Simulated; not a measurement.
# La2S: what a guessed cell relaxes into

The task: take a trial cell of La2S to zero force and stress.

Computed with an electronic-structure code (DFT PBE, scalar-relativistic, plane waves, PAW, unless a step's input says otherwise).

### 1 The system as given

Symmetry: Cmmm, No. 65, orthorhombic system. The conventional cell has a = 4.624 Å, b = 6.399 Å, c = 6.437 Å, α = 90.00°, β = 90.00°, γ = 90.00°. La (site symmetry mmm) has 2 S at 2.31 Å as nearest neighbours. Around La (site symmetry mmm) lie 2 La at 3.22 Å. S (site symmetry mmm) has 2 La at 2.31 Å as nearest neighbours.

Structure file:

```xyz
3
Lattice="2.3119 -3.1996 0.0000 2.3119 3.1996 0.0000 0.0000 0.0000 6.4369" Properties=species:S:1:pos:R:3 pbc="T T T"
La    0.0000    0.0000    0.0000
La    0.0000    0.0000    3.2184
S     2.3119    0.0000    0.0000
```

The cell is invented: random cell by space group and Wyckoff sites (Cmmm, No. 65). Its size is a rough estimate.

### 2 The guess as it stands, on a coarse mesh

File input.yaml:

```yaml
crystal:
  lattice:
    - [2.31188634, -3.19957849, 0.0]
    - [2.31188634, 3.19957849, 0.0]
    - [0.0, 0.0, 6.4368579]
  atoms:
    - { symbol: La, position: [0.0, 0.0, 0.0] }
    - { symbol: La, position: [0.0, 0.0, 0.5] }
    - { symbol: S, position: [0.5, 0.5, 0.0] }
basis:
  ecutwfc: 420
kpoints:
  mp_grid: { grid: [4, 4, 4] }
hamiltonian:
  xc: pbe
scf:
  occupations: { method: gaussian, width: 0.1 }
  lower_state_search: "off"
output:
  forces: true
  stress: true
  eigenvalues: true
```

Started as:

```console
$ dft run input.yaml --threads 1 --pin off --max-ram 2560MiB --backend cpu --events-out ev --progress --plain --runs-dir out
```

Output, cut to the lines that bear on the results:

```text
Warning: RAYON_NUM_THREADS=1 ignored (pool sized by the plan → 1); use --threads N
[...]
Pseudopotentials: kind: paw
Pseudopotential: La, paw, valence charge 11, recommended cutoff 420 eV (normal), La.paw
Pseudopotential: S, paw, valence charge 6, recommended cutoff 420 eV (normal), S.paw
Functional definition: PBE
[...]
Crystal: 3 atoms, lattice volume = 95.228 Å³
Basis set: ecut = 420 eV, 1877 PW (Γ), exchange–correlation on 54×54×90 points (8 copies of the dense FFT grid, shifted against one another)
Bands: 18, of which v1, the nominal top of the filled ones, is band 14 counted from 1 (13 counted from 0)
Symmetry: 8 space group operations
Space group: Cmmm (ITA 65), of the structure as read, at distance tolerance 4.6e-5 Å
k-points: 21 of 64
[...]
SCF iter   1: F=—  HF=-13400.997500 eV  |F-HF|=—  |Δ(HF+E_count)|=         —  Δρ=1.19e-2  dr2=4.62e-1  ethr=1.77e-3  ⟨swp⟩=5.6  Hψ=2037  notcnv=0
[...]
SCF iter   8: F=-13400.937727 eV  HF=-13400.937727 eV  |F-HF|=7.98e-9  |Δ(HF+E_count)|=   1.81e-7  Δρ=6.69e-6  dr2=5.64e-8  ethr=3.57e-10  ⟨swp⟩=7.8  Hψ=2266  notcnv=0
[...]
SCF converged after 8 iterations
Free energy (F): -13400.937727 eV
[...]
E sigma→0 (E₀):  -13400.918125 eV
Entropy (-TS):   -0.039205 eV (-13.068 meV/atom)
Fermi energy:    10.032193 eV
[...]
--- Forces (eV/Å), atoms counted from 1 ---
  atom   1  La     0.00000000     0.00000000     0.00000000
  atom   2  La    -0.00000000     0.00000000     0.00000000
  atom   3  S      0.00000000     0.00000000     0.00000000
[...]
--- Stress (GPa, compression-positive) ---
       47.899556       0.000000       0.000000
        0.000000      -3.930366       0.000000
        0.000000       0.000000       6.793515
  P = ⅓ Tr σ = 16.9209 GPa (169.209 kbar)
--- Band table (eV; the first three rows and the last of 21) ---
  k-point 0: bands = ["-23.3757", "-22.0198", "-7.8343", "-7.1639", "-6.7742", "-6.6855", "-5.4125", "-5.2141", "-3.5910", "6.4686", "6.5618", "7.6538", "9.1549", "9.2347", "9.8807", "10.3760", "10.6628", "10.7091"]
[...]
```

Wall time 3.1 s (1 thread of Arm Neoverse V1, shared host); peak memory 0.34 GiB.

The probe gives pressure 16.9 GPa, largest force 0.00 eV/Å, gap on this mesh none (metal). A guess like this is first relaxed loosely on the coarse mesh.

### 3 Coarse relaxation

Changes to input.yaml since step 2:

```diff
@@ -22 +22,6 @@
   eigenvalues: true
+relax:
+  adjacent_minimum: "off"
+  f_tol: 0.04
+  max_steps: 70
+  cell: { stress_tol: 0.4 }
```

Started as:

```console
$ dft run input.yaml --threads 1 --pin off --max-ram 2560MiB --backend cpu --events-out ev --progress --plain --runs-dir out
```

Output:

```text
Warning: RAYON_NUM_THREADS=1 ignored (pool sized by the plan → 1); use --threads N
Engine: dft, aarch64-unknown-linux-gnu
Pseudopotentials: kind: paw
Pseudopotential: La, paw, valence charge 11, recommended cutoff 420 eV (normal), La.paw
Pseudopotential: S, paw, valence charge 6, recommended cutoff 420 eV (normal), S.paw
Functional definition: PBE
  parameter kappa = 0.804
  parameter beta = 0.06672455060314922
  exchange = pbe_x(kappa = kappa, mu = beta*pi^2/3)
  correlation = pbe_c(beta = beta)
Crystal: 3 atoms, lattice volume = 95.228 Å³
Basis set: ecut = 420 eV, 1877 PW (Γ), exchange–correlation on 54×54×90 points (8 copies of the dense FFT grid, shifted against one another)
Bands: 18, of which v1, the nominal top of the filled ones, is band 14 counted from 1 (13 counted from 0)
Symmetry: 8 space group operations
Space group: Cmmm (ITA 65), of the structure as read, at distance tolerance 4.6e-5 Å
k-points: 21 of 64
Non-local potential: La, projectors of the file, l = 0: 3, l = 1: 2, l = 2: 2, l = 3: 3
Non-local potential: S, projectors of the file, l = 0: 2, l = 1: 2, l = 2: 2
PAW form: soft (Blöchl's): semilocal exchange-correlation on the pseudo side does not see the compensation charge
PAW one-centre angular grid: La, 590 points (default); XC on 64 Gauss nodes
PAW one-centre angular grid: S, 110 points (default); XC on 64 Gauss nodes
Initial density: superposition of atomic densities (neutral atoms: chi_scale 0, normalization atom), corrected by the library's trained network
Initial wavefunctions: pseudopotential atomic-orbital guess
Functional: x = pbe(κ = 0.804, μ = 0.2195149727645171), c = pbe(β = 0.06672455060314922)
SCF iter   1: F=—  HF=-13400.997500 eV  |F-HF|=—  |Δ(HF+E_count)|=         —  Δρ=1.19e-2  dr2=4.62e-1  ethr=1.77e-3  ⟨swp⟩=5.6  Hψ=2037  notcnv=0
preconditioner: auto → Kerker (q_TF=auto, 2.225 Å⁻¹)  [metal: Δε(μ)=0.012 eV  Ē_g=11.038 eV  σ=0.100 eV  W_gap=0.07  n_scr=22 (ndim 8)  ℏωp=18.4 eV  f_vac=0.000  D(μ)=6.88/eV (n_scr^D=82)]
SCF iter   2: F=—  HF=-13400.938353 eV  |F-HF|=—  |Δ(HF+E_count)|=   5.91e-2  Δρ=3.64e-3  dr2=1.83e-2  ethr=1.65e-3  ⟨swp⟩=2.9  Hψ=676  notcnv=0
SCF iter   3: F=—  HF=-13400.937501 eV  |F-HF|=—  |Δ(HF+E_count)|=   8.52e-4  Δρ=2.21e-3  dr2=4.55e-3  ethr=6.55e-5  ⟨swp⟩=2.1  Hψ=696  notcnv=0
SCF iter   4: F=—  HF=-13400.937763 eV  |F-HF|=—  |Δ(HF+E_count)|=   2.61e-4  Δρ=7.52e-4  dr2=1.75e-3  ethr=1.63e-5  ⟨swp⟩=2.4  Hψ=710  notcnv=0
SCF iter   5: F=—  HF=-13400.937780 eV  |F-HF|=—  |Δ(HF+E_count)|=   1.80e-5  Δρ=4.88e-4  dr2=7.50e-4  ethr=6.26e-6  ⟨swp⟩=2.0  Hψ=431  notcnv=0
SCF iter   6: F=—  HF=-13400.937730 eV  |F-HF|=—  |Δ(HF+E_count)|=   5.10e-5  Δρ=1.09e-4  dr2=2.91e-5  ethr=2.68e-6  ⟨swp⟩=1.1  Hψ=381  notcnv=0
SCF iter   7: F=—  HF=-13400.937727 eV  |F-HF|=—  |Δ(HF+E_count)|=   2.21e-6  Δρ=2.21e-5  dr2=5.96e-7  ethr=1.04e-7  ⟨swp⟩=2.2  Hψ=505  notcnv=0
SCF iter   8: F=-13400.937727 eV  HF=-13400.937727 eV  |F-HF|=7.99e-9  |Δ(HF+E_count)|=   1.81e-7  Δρ=6.69e-6  dr2=5.64e-8  ethr=3.57e-10  ⟨swp⟩=7.8  Hψ=2266  notcnv=0
SCF 1 converged in 8 iterations: F = -13400.937727 eV  dr2 = 5.64e-8
relax step   1: F+E_penalty+E_count = -13400.93772746 eV  Δ(F+E_penalty+E_count) = +0.000e0 eV  max|allowed force component| = 6.574e-32 eV/Å  Δτ_max = 0.0000 Å  P = +16.921 GPa  Ω = 95.228 Å³  (8 SCF iters, dr2 threshold 1.00e-7 eV, accepted)
Crystal: 3 atoms, lattice volume = 100.095 Å³
Basis set: ecut = 420 eV, 1959 PW (Γ), exchange–correlation on 54×54×90 points (8 copies of the dense FFT grid, shifted against one another)
Initial density: handed on by an earlier stage of this run
Initial wavefunctions: those handed on with the density
iter 1 solved again at ethr=5.44e-5 eV; its pass at ethr=3.10e-3 eV (dr2=1.52e-2 eV) is discarded
SCF iter   1: F=—  HF=-13402.193242 eV  |F-HF|=—  |Δ(HF+E_count)|=         —  Δρ=4.39e-3  dr2=1.53e-2  ethr=5.44e-5  ⟨swp⟩=1.5  Hψ=3488  notcnv=0
preconditioner: auto → Kerker (q_TF=auto, 2.206 Å⁻¹)  [metal: Δε(μ)=0.040 eV  Ē_g=11.025 eV  σ=0.100 eV  W_gap=0.21  n_scr=22 (ndim 8)  ℏωp=18.2 eV  f_vac=0.000  D(μ)=6.65/eV (n_scr^D=78)]
SCF iter   2: F=—  HF=-13402.189759 eV  |F-HF|=—  |Δ(HF+E_count)|=   3.48e-3  Δρ=2.47e-3  dr2=5.35e-3  ethr=5.44e-5  ⟨swp⟩=2.9  Hψ=705  notcnv=0
SCF iter   3: F=—  HF=-13402.189473 eV  |F-HF|=—  |Δ(HF+E_count)|=   2.86e-4  Δρ=7.44e-4  dr2=7.77e-4  ethr=1.91e-5  ⟨swp⟩=2.3  Hψ=617  notcnv=0
SCF iter   4: F=—  HF=-13402.189496 eV  |F-HF|=—  |Δ(HF+E_count)|=   2.29e-5  Δρ=1.86e-4  dr2=6.09e-5  ethr=2.77e-6  ⟨swp⟩=2.4  Hψ=551  notcnv=0
SCF iter   5: F=—  HF=-13402.189521 eV  |F-HF|=—  |Δ(HF+E_count)|=   2.51e-5  Δρ=5.59e-5  dr2=4.97e-6  ethr=2.17e-7  ⟨swp⟩=2.7  Hψ=624  notcnv=0
SCF iter   6: F=—  HF=-13402.189522 eV  |F-HF|=—  |Δ(HF+E_count)|=   5.95e-7  Δρ=1.45e-5  dr2=3.87e-7  ethr=1.77e-8  ⟨swp⟩=2.3  Hψ=582  notcnv=0
SCF iter   7: F=-13402.189522 eV  HF=-13402.189522 eV  |F-HF|=2.46e-8  |Δ(HF+E_count)|=   6.66e-9  Δρ=6.06e-6  dr2=5.76e-8  ethr=1.07e-9  ⟨swp⟩=7.5  Hψ=2058  notcnv=0
SCF 2 converged in 7 iterations: F = -13402.189522 eV  dr2 = 5.76e-8
relax step   2: F+E_penalty+E_count = -13402.18952200 eV  Δ(F+E_penalty+E_count) = -1.252e0 eV  max|allowed force component| = 1.052e-30 eV/Å  Δτ_max = 0.0000 Å  P = +11.258 GPa  Ω = 100.095 Å³  energy of the carried Pulay correction = -2.012e-4 eV  (7 SCF iters, dr2 threshold 3.00e-7 eV, accepted)
Crystal: 3 atoms, lattice volume = 104.404 Å³
Basis set: ecut = 420 eV, 2043 PW (Γ), exchange–correlation on 54×54×90 points (8 copies of the dense FFT grid, shifted against one another)
iter 1 solved again at ethr=2.40e-4 eV; its pass at ethr=3.10e-3 eV (dr2=6.72e-2 eV) is discarded
SCF iter   1: F=—  HF=-13403.036143 eV  |F-HF|=—  |Δ(HF+E_count)|=         —  Δρ=5.80e-3  dr2=6.84e-2  ethr=2.40e-4  ⟨swp⟩=1.9  Hψ=3553  notcnv=0
preconditioner: auto → Kerker (q_TF=auto, 2.191 Å⁻¹)  [metal: Δε(μ)=0.025 eV  Ē_g=4.096 eV  σ=0.100 eV  W_gap=0.14  n_scr=18 (ndim 8)  ℏωp=12.3 eV  f_vac=0.000  D(μ)=6.26/eV (n_scr^D=62)]
SCF iter   2: F=—  HF=-13403.021395 eV  |F-HF|=—  |Δ(HF+E_count)|=   1.47e-2  Δρ=2.97e-3  dr2=1.32e-2  ethr=2.40e-4  ⟨swp⟩=4.0  Hψ=610  notcnv=0
SCF iter   3: F=—  HF=-13403.018044 eV  |F-HF|=—  |Δ(HF+E_count)|=   3.35e-3  Δρ=7.21e-4  dr2=5.29e-4  ethr=4.72e-5  ⟨swp⟩=2.1  Hψ=620  notcnv=0
SCF iter   4: F=—  HF=-13403.018014 eV  |F-HF|=—  |Δ(HF+E_count)|=   3.05e-5  Δρ=1.68e-4  dr2=3.42e-5  ethr=1.89e-6  ⟨swp⟩=2.3  Hψ=674  notcnv=0
SCF iter   5: F=—  HF=-13403.018048 eV  |F-HF|=—  |Δ(HF+E_count)|=   3.36e-5  Δρ=4.90e-5  dr2=4.08e-6  ethr=1.22e-7  ⟨swp⟩=2.5  Hψ=657  notcnv=0
SCF iter   6: F=—  HF=-13403.018049 eV  |F-HF|=—  |Δ(HF+E_count)|=   1.04e-6  Δρ=1.30e-5  dr2=4.19e-7  ethr=1.46e-8  ⟨swp⟩=2.7  Hψ=688  notcnv=0
SCF iter   7: F=-13403.018049 eV  HF=-13403.018049 eV  |F-HF|=2.26e-8  |Δ(HF+E_count)|=   1.70e-8  Δρ=4.42e-6  dr2=4.90e-8  ethr=1.07e-9  ⟨swp⟩=8.8  Hψ=2466  notcnv=0
SCF 3 converged in 7 iterations: F = -13403.018049 eV  dr2 = 4.90e-8
relax step   3: F+E_penalty+E_count = -13403.01804858 eV  Δ(F+E_penalty+E_count) = -8.285e-1 eV  max|allowed force component| = 1.118e-30 eV/Å  Δτ_max = 0.0000 Å  P = +5.950 GPa  Ω = 104.404 Å³  energy of the carried Pulay correction = -3.786e-4 eV  (7 SCF iters, dr2 threshold 3.00e-7 eV, accepted)
[... 12 lines left out ...]
relax step   4: F+E_penalty+E_count = -13403.60116031 eV  Δ(F+E_penalty+E_count) = -5.831e-1 eV  max|allowed force component| = 1.280e-30 eV/Å  Δτ_max = 0.0000 Å  P = +2.728 GPa  Ω = 106.711 Å³  energy of the carried Pulay correction = -4.911e-4 eV  (7 SCF iters, dr2 threshold 3.00e-7 eV, accepted)
[... 12 lines left out ...]
relax step   5: F+E_penalty+E_count = -13403.84822201 eV  Δ(F+E_penalty+E_count) = -2.471e-1 eV  max|allowed force component| = 1.052e-30 eV/Å  Δτ_max = 0.0000 Å  P = +0.844 GPa  Ω = 110.399 Å³  energy of the carried Pulay correction = -6.434e-4 eV  (7 SCF iters, dr2 threshold 3.00e-7 eV, accepted)
[... 12 lines left out ...]
relax step   6: F+E_penalty+E_count = -13403.87839078 eV  Δ(F+E_penalty+E_count) = -3.017e-2 eV  max|allowed force component| = 9.696e-31 eV/Å  Δτ_max = 0.0000 Å  P = +0.010 GPa  Ω = 115.584 Å³  energy of the carried Pulay correction = -8.032e-4 eV  (7 SCF iters, dr2 threshold 3.00e-7 eV, accepted)
[... 12 lines left out ...]
relax step   7: F+E_penalty+E_count = -13403.88540620 eV  Δ(F+E_penalty+E_count) = -7.015e-3 eV  max|allowed force component| = 1.068e-30 eV/Å  Δτ_max = 0.0000 Å  P = -0.061 GPa  Ω = 119.563 Å³  energy of the carried Pulay correction = -9.079e-4 eV  (7 SCF iters, dr2 threshold 3.00e-7 eV, accepted)
[... 11 lines left out ...]
relax step   8: F+E_penalty+E_count = -13403.92441754 eV  Δ(F+E_penalty+E_count) = -3.901e-2 eV  max|allowed force component| = 0.000e0 eV/Å  Δτ_max = 0.0000 Å  P = +0.403 GPa  Ω = 119.563 Å³  stress off target by 7.39e-1 GPa  SCF on the basis re-selected at this cell (its energy is not comparable with the rows above)  (6 SCF iters)
[... 13 lines left out ...]
relax step   9: F+E_penalty+E_count = -13403.92866381 eV  Δ(F+E_penalty+E_count) = -4.246e-3 eV  max|allowed force component| = 1.315e-31 eV/Å  Δτ_max = 0.0000 Å  P = -0.026 GPa  Ω = 122.544 Å³  energy of the carried Pulay correction = -6.973e-5 eV  (7 SCF iters, dr2 threshold 3.00e-7 eV, accepted)
iter 1 solved again at ethr=5.28e-7 eV; its pass at ethr=3.10e-3 eV (dr2=1.48e-4 eV) is discarded
SCF iter   1: F=—  HF=-13403.928659 eV  |F-HF|=—  |Δ(HF+E_count)|=         —  Δρ=8.92e-6  dr2=7.74e-8  ethr=5.28e-7  ⟨swp⟩=4.5  Hψ=3169  notcnv=0
eigensolver tolerance schedule: the retry pair's looser diagonalisation over-reported the residual by 1910.41 of it (diagonalisation noise at 0.48 of the residual, at the tolerance the schedule requests for it); recorded, not acted on — ethr = c·dr2/N_el stays at c = 1.0e-1
preconditioner: auto → Kerker (q_TF=auto, 2.133 Å⁻¹)  [metal: Δε(μ)=0.023 eV  Ē_g=2.943 eV  σ=0.100 eV  W_gap=0.13  n_scr=16 (ndim 8)  ℏωp=10.6 eV  f_vac=0.000  D(μ)=6.57/eV (n_scr^D=54)]
SCF iter   2: F=—  HF=-13403.928721 eV  |F-HF|=—  |Δ(HF+E_count)|=   6.21e-5  Δρ=4.99e-6  dr2=2.52e-8  ethr=2.76e-10  ⟨swp⟩=3.2  Hψ=821  notcnv=0
SCF iter   3: F=—  HF=-13403.928721 eV  |F-HF|=—  |Δ(HF+E_count)|=   3.29e-8  Δρ=2.44e-6  dr2=9.50e-9  ethr=9.01e-11  ⟨swp⟩=1.8  Hψ=401  notcnv=0
SCF iter   4: F=-13403.928721 eV  HF=-13403.928721 eV  |F-HF|=3.20e-10  |Δ(HF+E_count)|=   8.99e-9  Δρ=6.74e-7  dr2=7.34e-10  ethr=6.86e-12  ⟨swp⟩=4.4  Hψ=1646  notcnv=0
SCF 10 converged in 4 iterations: F = -13403.928721 eV  dr2 = 7.34e-10
relax step  10: F+E_penalty+E_count = -13403.92872085 eV  Δ(F+E_penalty+E_count) = -5.704e-5 eV  max|allowed force component| = 5.259e-31 eV/Å  Δτ_max = 0.0000 Å  P = -0.027 GPa  Ω = 122.544 Å³  stress off target by 7.98e-2 GPa  SCF on the basis re-selected at this cell (its energy is not comparable with the rows above)  (4 SCF iters)
basis re-selected at this cell: Δ(F+E_penalty+E_count) = -5.704e-5 eV, ΔP = -0.001 GPa vs the last step (what re-selecting the basis moved, of the pressure what is left beyond the Pulay correction that the steps carried, after the strain that the cell walked since its last selection, with what the two solves' SCF thresholds leave and, on support functions, any second-order correction that the steps lacked; it is no measure of the basis error at this ecutwfc). This SCF's stress stands 7.98e-2 GPa from its target on what of the cell is left free (relax.cell.stress_tol is 4.00e-1 GPa) and its largest allowed force component is 5.26e-31 eV/Å (relax.f_tol is 4.00e-2 eV/Å): within both
SCF converged after 4 iterations
Free energy (F): -13403.928721 eV
Harris-Foulkes:  -13403.928721 eV  (|F-HF|=3.20e-10)
Internal energy: -13403.895845 eV  (E = F + TS)
E sigma→0 (E₀):  -13403.912283 eV
Entropy (-TS):   -0.032875 eV (-10.958 meV/atom)
Fermi energy:    7.392760 eV
--- Per-component energies (eV) ---
  E_band       = -182.401847
  E_kinetic    = 488.659012
  E_local      = -1192.690482  (includes V_loc(G=0)·N_el)
  E_nonlocal   = 219.323086
  E_hartree    = 406.731576
  E_xc         = -373.260860
  E_vxc        = -379.092866  (∫ρ·V_xc dr)
  E_paw        = -11433.069518  (= ΣΔE_a)
  E_vpaw       = -132.063789  (= ΣTr[D̂ρ^β])
  E_aug_tail   = 0.000001  (compensation charges beyond the density's cutoff)
  E_ewald      = -1519.588660
  E_smearing   = -0.032875  (= −TS)
  E_closure    = 0.000000  (closes the sum)
  Σ components = -13403.928721   (vs F -13403.928721, Δ=0.00e0)
--- Forces (eV/Å), atoms counted from 1 ---
  atom   1  La     0.00000000     0.00000000     0.00000000
  atom   2  La    -0.00000000     0.00000000     0.00000000
  atom   3  S      0.00000000     0.00000000     0.00000000
  max |Σ_I F_I| component: 7.89e-31 eV/Å
--- Stress (GPa, compression-positive) ---
        0.072992       0.000000       0.000000
        0.000000      -0.074572       0.000000
        0.000000       0.000000      -0.079820
  P = ⅓ Tr σ = -0.0271 GPa (-0.271 kbar)
--- Band table (eV; the first three rows and the last of 21) ---
  k-point 0: bands = ["-26.3954", "-25.6735", "-10.1402", "-9.7812", "-9.7799", "-9.3250", "-9.3198", "-9.3118", "-5.9295", "4.0439", "4.6505", "4.6631", "5.0389", "6.2807", "6.6911", "7.1312", "8.0732", "8.1040"]
  k-point 1: bands = ["-26.3951", "-25.6738", "-10.0997", "-9.7806", "-9.7793", "-9.3609", "-9.3257", "-9.3205", "-5.9288", "3.9039", "4.6501", "4.6627", "5.4576", "6.3050", "6.8016", "7.0838", "8.0855", "8.0880"]
  k-point 2: bands = ["-26.3949", "-25.6742", "-10.0533", "-9.7800", "-9.7787", "-9.4161", "-9.3264", "-9.3212", "-5.9282", "3.8086", "4.6498", "4.6624", "5.9213", "6.3319", "7.0348", "7.0399", "7.9108", "8.0696"]
  k-point 20: bands = ["-26.3346", "-25.5901", "-10.1433", "-10.1428", "-9.9640", "-9.8196", "-9.8169", "-9.2983", "-5.9138", "4.3772", "4.5986", "4.6140", "6.7979", "7.3757", "7.3801", "7.7877", "7.7938", "8.0713"]
--- Relaxed structure (8 steps of the walk, 8 accepted, 2 SCFs on fresh bases) ---
  F+E_penalty+E_count = -13403.92872085 eV   max|allowed force component| = 5.259e-31 eV/Å   (the final SCF, on the basis selected at the relaxed cell)
  cell:  # Å, volume = 122.5444 Å³
    - [2.804417292724836, -2.8097198721706262, 0.0]
    - [2.804417292724836, 2.8097198721706262, 0.0]
    - [0.0, 0.0, 7.776029572502613]
  atoms:
    - { symbol: La, position: [2.6575342541700475e-36, 2.6575342541700475e-36, 0.0] }
    - { symbol: La, position: [1.3558848235561465e-37, 1.3558848235561465e-37, 0.5] }
    - { symbol: S, position: [0.5, 0.5, 0.0] }
```

Wall time 39 s (1 thread of Arm Neoverse V1, shared host); peak memory 0.38 GiB.

Step by step:

```
step  energy from step 1 (eV/cell)  largest force component (eV/Å)  pressure (GPa)  volume (Å³)
   1                        0.0000                          0.0000           16.92        95.23
   2                       -1.2518                          0.0000           11.26       100.09
   3                       -2.0803                          0.0000            5.95       104.40
   4                       -2.6634                          0.0000            2.73       106.71
   5                       -2.9105                          0.0000            0.84       110.40
   6                       -2.9407                          0.0000            0.01       115.58
   7                       -2.9477                          0.0000           -0.06       119.56
   8                       -2.9867                          0.0000            0.40       119.56
   9                       -2.9909                          0.0000           -0.03       122.54
  10                       -2.9910                          0.0000           -0.03       122.54
```

Step 1 is the start. Steps 8, 10 each repeat the geometry before them on a plane-wave basis chosen anew, so the energy can jump there without any move.

Lengths and angles in the start's conventional setting:

|  | before | after | change |
| --- | --- | --- | --- |
| a (Å) | 4.624 | 5.609 | +21.3 % |
| b (Å) | 6.399 | 5.619 | -12.2 % |
| c (Å) | 6.437 | 7.776 | +20.8 % |
| volume (Å³/atom) | 31.74 | 40.85 | +28.7 % |
| shortest distance (Å) | 2.312 | 2.804 | +21.3 % |
| space group (0.01 Å) | Cmmm | Cmmm | same |


Forces and stress were held to the start's 8 operations: a distortion of lower symmetry was not tested.

(Continued in part 2 of 2.)
